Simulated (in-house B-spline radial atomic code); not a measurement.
# Hs⁹⁺: excited configurations

How much energy does it take to promote electrons of Hs⁹⁺ to other shells? Each configuration is solved by itself and compared with the reference.

Method: Dirac-Hartree-Fock, average of configuration, Fermi nucleus, basis-set limit. Code: in-house B-spline radial atomic code version 1.

## (1) The atom as given

| Property | Result |
| --- | --- |
| element | hassium (Z = 108) |
| charge | +9 |
| electrons | 99 |
| configuration | [Rn] 5f13 |
| Hamiltonian | Dirac-Coulomb |
| nucleus | Fermi, rms radius 5.967 fm |

The outer shells:

[Rn] 5f13
```
[Rn] core
5f [↑↓][↑↓][↑↓][↑↓][↑↓][↑↓][↑ ]
```

The boxes draw the filling by Hund's rule, which heavy ions in jj coupling don't follow; these runs average over all states of the configuration.

Settings of the run:

```ini
Z = 108
electrons = 99.0
configuration = [Rn] 5f13
hamiltonian = dirac
method = hf
spin_polarised = False
nucleus = fermi
rms_radius = 5.966643181944908
mass_number = 269
atomic_mass = 269.133649
speed_of_light = 137.035999084
```

This reference run was done before. Its total energy is -42818.458427 hartree, and its levels are (the highest eight at most):

```
orbital  occupation  energy (eV)  <r> (bohr)
  5p3/2           4      -545.95      0.5817
  5d3/2           4      -392.57      0.6222
  5d5/2           6      -367.80      0.6474
  6s1/2           2      -246.32       1.008
  6p1/2           2      -206.58       1.067
  5f5/2     5.57143      -187.61      0.7635
  5f7/2     7.42857      -182.77      0.7803
  6p3/2           4      -168.53       1.249
```

## (2) Configuration [Xe] 4f13 5d10 5f13 6s2 6p6 9d1

Changes to the settings of step 1:

```diff
@@ -2,3 +2,3 @@
 electrons = 99.0
-configuration = [Rn] 5f13
+configuration = [Xe] 4f13 5d10 5f13 6s2 6p6 9d1
 hamiltonian = dirac
```

From the run's result record (rounded, not every field):

```text
{
  "status": "converged",
  "iterations": 13,
  "energy [hartree]": {"total": -42783.2303967, "kinetic": 58706.0139415, "nuclear": -115700.148332, "coulomb": 14829.9338456, "exact_exchange": -619.029851954},
  "breit [hartree]": {"gaunt": 76.81706, "retardation": -7.866655, "frequency_dependence": -2.167385},
  "qed [hartree]": {"self_energy": 71.54377, "uehling": -23.73864, "wichmann_kroll": 1.466429},
  "recoil [hartree]": 0.04417923,
  "total_with_corrections [hartree]": -42667.1316339,
  "orbitals [hartree, bohr; first row names the columns]": [
    ["name", "occ", "eps", "<r>"],
    ["1s1/2", 2.0, -6419.0411, 0.010518],
    ["2s1/2", 2.0, -1295.1217, 0.04318],
    ["2p1/2", 2.0, -1256.7931, 0.033926],
    ["2p3/2", 4.0, -932.02779, 0.04657],
    ["3s1/2", 2.0, -352.2891, 0.1138],
    ["3p1/2", 2.0, -334.3427, 0.10571],
    ["3p3/2", 4.0, -255.8695, 0.12814],
    ["3d3/2", 4.0, -228.41966, 0.1096],
    ["3d5/2", 6.0, -214.48527, 0.11583],
    ["4s1/2", 2.0, -105.08283, 0.24408],
    ["4p1/2", 2.0, -96.475714, 0.24009],
    ["4p3/2", 4.0, -74.096112, 0.28035],
    ["4d3/2", 4.0, -60.742857, 0.27233],
    ["4d5/2", 6.0, -56.960388, 0.28342],
    ["5s1/2", 2.0, -31.189801, 0.48755],
    ["5p1/2", 2.0, -27.35939, 0.49763],
    ["5p3/2", 4.0, -21.111966, 0.57634],
    ["4f5/2", 5.5714, -37.932012, 0.25669],
    ["4f7/2", 7.4286, -36.885148, 0.26218],
    ["5d3/2", 4.0, -15.430249, 0.61395],
    ["5d5/2", 6.0, -14.49108, 0.63844],
    ["5f5/2", 5.5714, -9.4320685, 0.7466],
    ["5f7/2", 7.4286, -9.2028503, 0.7617],
    ["6s1/2", 2.0, -9.7476981, 0.9905],
    ["6p1/2", 2.0, -8.2504817, 1.0455],
    ["6p3/2", 4.0, -6.7723092, 1.2176],
    ["9d3/2", 0.4, -1.1937356, 6.0539],
    ["9d5/2", 0.6, -1.1762565, 6.1476]
  ],
  "sum_r [bohr^k]": {"-1": 1071.906, "1": 46.13643, "2": 71.15132},
  "energy_minus_base [hartree]": 35.22803,
  "energy_minus_base_with_corrections [hartree]": 35.2333776
}
```

It took 2.2 s on 1 thread, shared host.

energy_minus_base is the energy less that of the reference run.

## (3) [Xe] 4f13 5d10 5f13 6s2 6p6 7p1

Changes to the settings of step 2:

```diff
@@ -2,3 +2,3 @@
 electrons = 99.0
-configuration = [Xe] 4f13 5d10 5f13 6s2 6p6 9d1
+configuration = [Xe] 4f13 5d10 5f13 6s2 6p6 7p1
 hamiltonian = dirac
```

Result record:

```text
{
  "status": "converged",
  "iterations": 13,
  "energy [hartree]": {"total": -42785.3598934, "kinetic": 58708.6467395, "nuclear": -115732.425303, "coulomb": 14857.5299337, "exact_exchange": -619.111263802},
  "breit [hartree]": {"gaunt": 76.82077, "retardation": -7.867174, "frequency_dependence": -2.167585},
  "qed [hartree]": {"self_energy": 71.54446, "uehling": -23.73876, "wichmann_kroll": 1.466439},
  "recoil [hartree]": 0.04418092,
  "total_with_corrections [hartree]": -42669.257551,
  "orbitals [hartree, bohr; first row names the columns]": [
    ["name", "occ", "eps", "<r>"],
    ["1s1/2", 2.0, -6418.7448, 0.010518],
    ["2s1/2", 2.0, -1294.8318, 0.04318],
    ["2p1/2", 2.0, -1256.5023, 0.033926],
    ["2p3/2", 4.0, -931.73851, 0.04657],
    ["3s1/2", 2.0, -352.00329, 0.1138],
    ["3p1/2", 2.0, -334.05691, 0.10571],
    ["3p3/2", 4.0, -255.58411, 0.12814],
    ["3d3/2", 4.0, -228.13348, 0.1096],
    ["3d5/2", 6.0, -214.19923, 0.11583],
    ["4s1/2", 2.0, -104.79931, 0.24408],
    ["4p1/2", 2.0, -96.192362, 0.24009],
    ["4p3/2", 4.0, -73.813205, 0.28035],
    ["4d3/2", 4.0, -60.45918, 0.27233],
    ["4d5/2", 6.0, -56.67681, 0.28343],
    ["5s1/2", 2.0, -30.910361, 0.48756],
    ["5p1/2", 2.0, -27.080176, 0.49765],
    ["5p3/2", 4.0, -20.833848, 0.5764],
    ["4f5/2", 5.5714, -37.652701, 0.25673],
    ["4f7/2", 7.4286, -36.606074, 0.26223],
    ["5d3/2", 4.0, -15.151962, 0.61413],
    ["5d5/2", 6.0, -14.213033, 0.63865],
    ["5f5/2", 5.5714, -9.1520242, 0.74731],
    ["5f7/2", 7.4286, -8.9227892, 0.7625],
    ["6s1/2", 2.0, -9.4835816, 0.99115],
    ["6p1/2", 2.0, -7.9884245, 1.0466],
    ["6p3/2", 4.0, -6.5163117, 1.2209],
    ["7p1/2", 0.33333, -3.5643634, 2.0996],
    ["7p3/2", 0.66667, -3.1888439, 2.3507]
  ],
  "sum_r [bohr^k]": {"-1": 1072.204, "1": 42.32291, "2": 35.29623},
  "energy_minus_base [hartree]": 33.0985334,
  "energy_minus_base_with_corrections [hartree]": 33.1074604
}
```

Run time: 2.1 s. Hardware: 1 thread, shared host.

## (4) [Xe] 4f13 5d10 5f13 6s2 6p6 8f1

Changes to the settings of step 3:

```diff
@@ -2,3 +2,3 @@
 electrons = 99.0
-configuration = [Xe] 4f13 5d10 5f13 6s2 6p6 7p1
+configuration = [Xe] 4f13 5d10 5f13 6s2 6p6 8f1
 hamiltonian = dirac
```

Result record:

```text
{
  "status": "converged",
  "iterations": 14,
  "energy [hartree]": {"total": -42783.3275391, "kinetic": 58706.0693417, "nuclear": -115703.421256, "coulomb": 14833.0580115, "exact_exchange": -619.033636128},
  "breit [hartree]": {"gaunt": 76.81654, "retardation": -7.866573, "frequency_dependence": -2.167371},
  "qed [hartree]": {"self_energy": 71.5437, "uehling": -23.73863, "wichmann_kroll": 1.466428},
  "recoil [hartree]": 0.0441795,
  "total_with_corrections [hartree]": -42667.2292657,
  "orbitals [hartree, bohr; first row names the columns]": [
    ["name", "occ", "eps", "<r>"],
    ["1s1/2", 2.0, -6419.0107, 0.010518],
    ["2s1/2", 2.0, -1295.0905, 0.04318],
    ["2p1/2", 2.0, -1256.7621, 0.033926],
    ["2p3/2", 4.0, -931.9964, 0.04657],
    ["3s1/2", 2.0, -352.25634, 0.1138],
    ["3p1/2", 2.0, -334.31007, 0.10571],
    ["3p3/2", 4.0, -255.83672, 0.12814],
    ["3d3/2", 4.0, -228.38705, 0.1096],
    ["3d5/2", 6.0, -214.45259, 0.11583],
    ["4s1/2", 2.0, -105.05012, 0.24408],
    ["4p1/2", 2.0, -96.443001, 0.24009],
    ["4p3/2", 4.0, -74.063561, 0.28035],
    ["4d3/2", 4.0, -60.710236, 0.27233],
    ["4d5/2", 6.0, -56.927793, 0.28342],
    ["5s1/2", 2.0, -31.15773, 0.48756],
    ["5p1/2", 2.0, -27.327394, 0.49765],
    ["5p3/2", 4.0, -21.080336, 0.57635],
    ["4f5/2", 5.5714, -37.899651, 0.25669],
    ["4f7/2", 7.4286, -36.852815, 0.26218],
    ["5d3/2", 4.0, -15.39879, 0.61397],
    ["5d5/2", 6.0, -14.459682, 0.63846],
    ["5f5/2", 5.5714, -9.4011194, 0.74663],
    ["5f7/2", 7.4286, -9.1719361, 0.76173],
    ["6s1/2", 2.0, -9.7166898, 0.99065],
    ["6p1/2", 2.0, -8.2197342, 1.0457],
    ["6p3/2", 4.0, -6.7425523, 1.218],
    ["8f5/2", 0.42857, -1.2838947, 5.2963],
    ["8f7/2", 0.57143, -1.2778592, 5.3263]
  ],
  "sum_r [bohr^k]": {"-1": 1071.936, "1": 45.34304, "2": 61.25772},
  "energy_minus_base [hartree]": 35.1308877,
  "energy_minus_base_with_corrections [hartree]": 35.1357458
}
```

Run time: 2.3 s. Hardware: 1 thread, shared host.

Radial density 4πr²n(r) and radial functions P(r) = rR(r):

```
r (bohr)      4πr²n    4f7/2    5f7/2    8f7/2
 0.00168      96.81   0.0000   0.0000   0.0000
 0.00274      141.7   0.0000   0.0000   0.0000
 0.00448      180.0   0.0000   0.0000   0.0000
 0.00732      186.5   0.0003   0.0001   0.0000
  0.0119      163.4   0.0017   0.0004   0.0001
  0.0195      174.6   0.0098   0.0021   0.0008
  0.0318      217.2   0.0496   0.0104   0.0041
  0.0520      182.3   0.2138   0.0443   0.0174
  0.0849      214.6   0.7092   0.1404   0.0564
   0.139      160.7   1.6209   0.2729   0.1183
   0.226      166.8   2.1358   0.1253   0.1055
   0.369      75.22   1.2275  -0.6533  -0.0845
   0.603      63.58   0.0186  -1.3050  -0.1940
   0.984      25.42  -0.1877  -0.8804   0.0971
    1.61      3.730  -0.0505  -0.2158   0.3077
    2.62     0.1285  -0.0030  -0.0128  -0.3008
    4.28    0.01813   0.0000  -0.0001   0.1276
    6.99     0.1757   0.0000   0.0000   0.4217
    11.4  0.0001990   0.0000   0.0000   0.0144
    18.6  1.244e-10   0.0000   0.0000   0.0000
```

Clear maxima of the radial density (full grid of the record): 0.0057, 0.032, 0.085, 0.23, 5.5 bohr.

X-ray form factor of the spherical density:

```
sinθ/λ (1/Å)  f (electrons)
           0         99.000
         0.1         95.899
         0.2         90.200
         0.3         82.278
         0.4         73.941
         0.6         59.533
         0.8         49.452
           1         42.399
         1.4         32.993
         1.8         26.310
         2.5         18.075
           4         11.467
           6          6.888
```

## (5) [Xe] 4f13 5d10 5f13 6s2 6p6 9s1

Changes to the settings of step 4:

```diff
@@ -2,3 +2,3 @@
 electrons = 99.0
-configuration = [Xe] 4f13 5d10 5f13 6s2 6p6 8f1
+configuration = [Xe] 4f13 5d10 5f13 6s2 6p6 9s1
 hamiltonian = dirac
```

Result record:

```text
{
  "status": "converged",
  "iterations": 13,
  "energy [hartree]": {"total": -42783.6467473, "kinetic": 58706.8318235, "nuclear": -115706.273144, "coulomb": 14834.8306075, "exact_exchange": -619.036034027},
  "breit [hartree]": {"gaunt": 76.81779, "retardation": -7.866721, "frequency_dependence": -2.167343},
  "qed [hartree]": {"self_energy": 71.54524, "uehling": -23.73918, "wichmann_kroll": 1.466459},
  "recoil [hartree]": 0.04417952,
  "total_with_corrections [hartree]": -42667.5463219,
  "orbitals [hartree, bohr; first row names the columns]": [
    ["name", "occ", "eps", "<r>"],
    ["1s1/2", 2.0, -6418.989, 0.010518],
    ["2s1/2", 2.0, -1295.0717, 0.04318],
    ["2p1/2", 2.0, -1256.7424, 0.033926],
    ["2p3/2", 4.0, -931.97745, 0.04657],
    ["3s1/2", 2.0, -352.23937, 0.1138],
    ["3p1/2", 2.0, -334.29258, 0.10571],
    ["3p3/2", 4.0, -255.81936, 0.12814],
    ["3d3/2", 4.0, -228.36948, 0.1096],
    ["3d5/2", 6.0, -214.43508, 0.11583],
    ["4s1/2", 2.0, -105.03317, 0.24408],
    ["4p1/2", 2.0, -96.425533, 0.24009],
    ["4p3/2", 4.0, -74.046008, 0.28035],
    ["4d3/2", 4.0, -60.692549, 0.27233],
    ["4d5/2", 6.0, -56.910088, 0.28342],
    ["5s1/2", 2.0, -31.140557, 0.48754],
    ["5p1/2", 2.0, -27.30932, 0.49764],
    ["5p3/2", 4.0, -21.062201, 0.57636],
    ["4f5/2", 5.5714, -37.882163, 0.25669],
    ["4f7/2", 7.4286, -36.835319, 0.26218],
    ["5d3/2", 4.0, -15.380307, 0.61398],
    ["5d5/2", 6.0, -14.441211, 0.63847],
    ["5f5/2", 5.5714, -9.3820846, 0.74666],
    ["5f7/2", 7.4286, -9.1528802, 0.76177],
    ["6s1/2", 2.0, -9.7002, 0.99039],
    ["6p1/2", 2.0, -8.2016904, 1.0457],
    ["6p3/2", 4.0, -6.7244523, 1.2181],
    ["9s1/2", 1.0, -1.5996586, 4.7396]
  ],
  "sum_r [bohr^k]": {"-1": 1071.962, "1": 44.76922, "2": 54.45076},
  "energy_minus_base [hartree]": 34.8116795,
  "energy_minus_base_with_corrections [hartree]": 34.8186896
}
```

It took 2 s on 1 thread, shared host.

## (6) Configuration [Xe] 4f14 5d9 5f13 6s2 6p6 7f1

Changes to the settings of step 5:

```diff
@@ -2,3 +2,3 @@
 electrons = 99.0
-configuration = [Xe] 4f13 5d10 5f13 6s2 6p6 9s1
+configuration = [Xe] 4f14 5d9 5f13 6s2 6p6 7f1
 hamiltonian = dirac
```

Result record:

```text
{
  "status": "converged",
  "iterations": 10,
  "energy [hartree]": {"total": -42806.5651504, "kinetic": 58723.6034236, "nuclear": -115814.629617, "coulomb": 14905.7498445, "exact_exchange": -621.28880128},
  "breit [hartree]": {"gaunt": 76.80456, "retardation": -7.861958, "frequency_dependence": -2.165854},
  "qed [hartree]": {"self_energy": 71.53209, "uehling": -23.73624, "wichmann_kroll": 1.46628},
  "recoil [hartree]": 0.044184,
  "total_with_corrections [hartree]": -42690.4820837,
  "orbitals [hartree, bohr; first row names the columns]": [
    ["name", "occ", "eps", "<r>"],
    ["1s1/2", 2.0, -6417.953, 0.010518],
    ["2s1/2", 2.0, -1293.9383, 0.043178],
    ["2p1/2", 2.0, -1255.6358, 0.033924],
    ["2p3/2", 4.0, -930.83061, 0.046566],
    ["3s1/2", 2.0, -350.97638, 0.11381],
    ["3p1/2", 2.0, -333.04026, 0.10571],
    ["3p3/2", 4.0, -254.57463, 0.12817],
    ["3d3/2", 4.0, -227.13165, 0.10962],
    ["3d5/2", 6.0, -213.19462, 0.11586],
    ["4s1/2", 2.0, -104.07021, 0.24457],
    ["4p1/2", 2.0, -95.462137, 0.24064],
    ["4p3/2", 4.0, -73.2205, 0.28119],
    ["4d3/2", 4.0, -59.86179, 0.27364],
    ["4d5/2", 6.0, -56.112519, 0.28489],
    ["5s1/2", 2.0, -30.748931, 0.48985],
    ["5p1/2", 2.0, -26.913512, 0.50025],
    ["5p3/2", 4.0, -20.753505, 0.57969],
    ["4f5/2", 6.0, -38.592526, 0.26483],
    ["4f7/2", 8.0, -37.520359, 0.27008],
    ["5d3/2", 3.6, -15.146031, 0.6184],
    ["5d5/2", 5.4, -14.227222, 0.64295],
    ["5f5/2", 5.5714, -7.5286105, 0.75038],
    ["5f7/2", 7.4286, -7.3443575, 0.7659],
    ["6s1/2", 2.0, -9.5882231, 0.99473],
    ["6p1/2", 2.0, -8.0974289, 1.0504],
    ["6p3/2", 4.0, -6.6313713, 1.2229],
    ["7f5/2", 0.42857, -1.8282387, 3.5634],
    ["7f7/2", 0.57143, -1.8185178, 3.5884]
  ],
  "sum_r [bohr^k]": {"-1": 1072.965, "1": 43.52262, "2": 43.9872},
  "energy_minus_base [hartree]": 11.8932763,
  "energy_minus_base_with_corrections [hartree]": 11.8829278
}
```

Wall time 1.9 s (1 thread, shared host).

## (7) Run with [Rn] 5f12 5g1

Changes to the settings of step 6:

```diff
@@ -2,3 +2,3 @@
 electrons = 99.0
-configuration = [Xe] 4f14 5d9 5f13 6s2 6p6 7f1
+configuration = [Rn] 5f12 5g1
 hamiltonian = dirac
```

Result record:

```text
{
  "status": "converged",
  "iterations": 10,
  "energy [hartree]": {"total": -42813.9322673, "kinetic": 58731.4832018, "nuclear": -115856.526487, "coulomb": 14933.4231446, "exact_exchange": -622.312126458},
  "breit [hartree]": {"gaunt": 76.8259, "retardation": -7.865408, "frequency_dependence": -2.165942},
  "qed [hartree]": {"self_energy": 71.53146, "uehling": -23.73563, "wichmann_kroll": 1.466243},
  "recoil [hartree]": 0.04416886,
  "total_with_corrections [hartree]": -42697.8314738,
  "orbitals [hartree, bohr; first row names the columns]": [
    ["name", "occ", "eps", "<r>"],
    ["1s1/2", 2.0, -6417.5588, 0.010518],
    ["2s1/2", 2.0, -1293.5652, 0.043179],
    ["2p1/2", 2.0, -1255.2553, 0.033925],
    ["2p3/2", 4.0, -930.46304, 0.046568],
    ["3s1/2", 2.0, -350.66843, 0.11381],
    ["3p1/2", 2.0, -332.72686, 0.10572],
    ["3p3/2", 4.0, -254.27018, 0.12817],
    ["3d3/2", 4.0, -226.8193, 0.10963],
    ["3d5/2", 6.0, -212.88574, 0.11587],
    ["4s1/2", 2.0, -103.78084, 0.24457],
    ["4p1/2", 2.0, -95.174203, 0.24063],
    ["4p3/2", 4.0, -72.931064, 0.28121],
    ["4d3/2", 4.0, -59.578275, 0.27338],
    ["4d5/2", 6.0, -55.829209, 0.2846],
    ["5s1/2", 2.0, -30.50928, 0.49028],
    ["5p1/2", 2.0, -26.689366, 0.50078],
    ["5p3/2", 4.0, -20.545982, 0.58031],
    ["4f5/2", 6.0, -38.29958, 0.2649],
    ["4f7/2", 8.0, -37.227496, 0.27015],
    ["5d3/2", 4.0, -14.882572, 0.61961],
    ["5d5/2", 6.0, -13.965048, 0.6444],
    ["6s1/2", 2.0, -9.3949275, 0.99724],
    ["6p1/2", 2.0, -7.9092194, 1.0537],
    ["6p3/2", 4.0, -6.4562835, 1.2285],
    ["5f5/2", 5.1429, -7.3300644, 0.75313],
    ["5f7/2", 6.8571, -7.1484365, 0.76888],
    ["5g7/2", 0.44444, -2.1545908, 2.2162],
    ["5g9/2", 0.55556, -2.1585315, 2.2101]
  ],
  "sum_r [bohr^k]": {"-1": 1073.353, "1": 42.11629, "2": 35.22942},
  "energy_minus_base [hartree]": 4.52615944,
  "energy_minus_base_with_corrections [hartree]": 4.53353768
}
```

It took 2 s on 1 thread, shared host.

## (8) The excitation energies

| net move | configuration | energy above the reference (eV) | with Breit, QED, recoil (eV) | largest <r> (bohr) |
| --- | --- | --- | --- | --- |
| 5f → 5g | [Rn] 5f12 5g1 | 123.16 | 123.36 | 2.22 |
| 5d → 7f | [Xe] 4f14 5d9 5f13 6s2 6p6 7f1 | 323.63 | 323.35 | 3.59 |
| 4f → 7p | [Xe] 4f13 5d10 5f13 6s2 6p6 7p1 | 900.66 | 900.90 | 2.35 |
| 4f → 9s | [Xe] 4f13 5d10 5f13 6s2 6p6 9s1 | 947.27 | 947.46 | 4.74 |
| 4f → 8f | [Xe] 4f13 5d10 5f13 6s2 6p6 8f1 | 955.96 | 956.09 | 5.33 |
| 4f → 9d | [Xe] 4f13 5d10 5f13 6s2 6p6 9d1 | 958.60 | 958.75 | 6.15 |

Quantum defects of the promoted electron, δ = n − ζ/√(−2ε) with ζ = 10 and ε its orbital energy in hartree:

| promotion | δ |
| --- | --- |
| 5d → 7f | 1.762 |
| 4f → 7p | 3.116 |
| 4f → 9s | 3.409 |
| 4f → 8f | 1.751 |
| 4f → 9d | 2.499 |

The lowest of them is 5f → 5g at 123.16 eV and the highest 4f → 9d at 958.60 eV. Koopmans' estimate of the ionisation threshold is 168.53 eV; 5 configurations exceed it by over 2 % and could autoionise. Two partly filled shells share a symmetry and can mix in the average, which may lower the energy, for: 5d → 7f; 4f → 7p; 4f → 9s; 4f → 8f; 4f → 9d. These are averages over configurations, without correlation, not spectroscopic levels.
